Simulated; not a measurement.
**CH₄OSSi: two torsions**

Aim: map the energy of CH₄OSSi, SMILES O[SiH2]C=S over two coordinates, and find its wells, ridges and stiffness.

Program: an electronic-structure code. Level of theory: RKS PBE0-D4/def2-TZVP. These are calculated values, not measurements.

## (1) Starting geometry

SMILES `O[SiH2]C=S`, 8 atoms, charge 0, spin multiplicity 1.

Atoms are counted from 1 here; the program's logs count them from 0.

Bond lengths: O1–Si2 1.669 Å, O1–H5 0.989 Å, Si2–C3 1.907 Å, Si2–H6 1.504 Å, Si2–H7 1.504 Å, C3–S4 1.639 Å, C3–H8 1.113 Å. Angles: Si2–O1–H5 107.8°, O1–Si2–C3 105.9°, O1–Si2–H6 112.6°, O1–Si2–H7 112.5°, C3–Si2–H6 108.4°, C3–Si2–H7 108.6°, H6–Si2–H7 108.7°, Si2–C3–S4 118.8°, Si2–C3–H8 122.1°, S4–C3–H8 119.1°.

Geometry (Å):

```xyz
8
charge 0, multiplicity 1
O    -1.4658    0.9237    0.0571
Si    0.1972    0.7958    0.1133
C     0.5869   -1.0546   -0.1317
S    -0.6570   -2.1037   -0.3243
H    -1.8350    0.0166   -0.0794
H     0.7649    1.2304    1.4371
H     0.8712    1.5773   -0.9810
H     1.6298   -1.4428   -0.1468
```

This geometry comes from a loose relaxation at PBE in a small basis, which is not shown.

## (3) The grid

The axes are (1) dihedral H5–O1–Si2–C3: 10 values from −180 to 144 °, periodic; (2) dihedral O1–Si2–C3–S4: 10 values from −180 to 144 °, periodic.

Nothing else is relaxed (all other coordinates rigid). Energies count from the relaxed molecule at the same level. Points are written as (first, second).

(The set-up runs are not shown.)

## (4) Grid point (0°, 0°)

input.yaml reads:

```yaml
crystal:
  periodic: [false, false, false]
  atoms:
    - { symbol: O, position_ang: [-1.432249, 0.932611, 0.064842] }
    - { symbol: Si, position_ang: [0.192818, 0.770809, 0.11046] }
    - { symbol: C, position_ang: [0.590031, -1.056696, -0.130128] }
    - { symbol: S, position_ang: [-0.60302, -2.124692, -0.330714] }
    - { symbol: H, position_ang: [-1.879864, 0.0859, -0.073212] }
    - { symbol: H, position_ang: [0.750012, 1.205224, 1.41762] }
    - { symbol: H, position_ang: [0.850606, 1.542412, -0.975706] }
    - { symbol: H, position_ang: [1.623675, -1.412972, -0.136703] }
basis:
  gaussian: { orbitals: def2-TZVP }
hamiltonian:
  xc: pbe0
  dispersion: d4
output:
  forces: true
```

Command:

```console
> dft run input.yaml --threads 1 --pin off --max-ram 2560MiB --backend cpu --events-out ev --progress --plain --runs-dir out
```

Further runs follow: the other points that were computed.

Before running it: what results should come out? Wanted: lowest point; highest computed point; largest force on an atom.

As calculated:

| quantity | value |
| --- | --- |
| lowest point | (0°, 0°), 0 cm⁻¹ |
| highest computed point | (−36°, −72°), 1858 cm⁻¹ above the lowest |
| largest force on an atom (eV/Å) | 0.00 at (0°, 0°) to 0.98 at (108°, 144°); 0.00 at the lowest point |
| time for the whole task | 7.5 min on 1 thread, shared host |

In words: The lowest computed point is at (0°, 0°), 0 cm⁻¹ from the relaxed molecule at the same level. There is a further well near (−180°, −180°) (1161 cm⁻¹ above the lowest at that grid point). The highest computed point, (−36°, −72°), lies 1858 cm⁻¹ above the lowest. On the interpolated surface the easiest way out of the lowest well to the well at (−180°, −180°) passes a barrier of about 1400 cm⁻¹. Round the minimum the valley is somewhat tilted: raising dihedral H5–O1–Si2–C3 shifts the best value of dihedral O1–Si2–C3–S4 downwards (coupling k₁₂/√(k₁₁k₂₂) about 0.4).

Hardware used for the timed run behind this: one thread of Intel Xeon Platinum 8488C (Sapphire Rapids). The machine was shared with other jobs. The program was a development build.
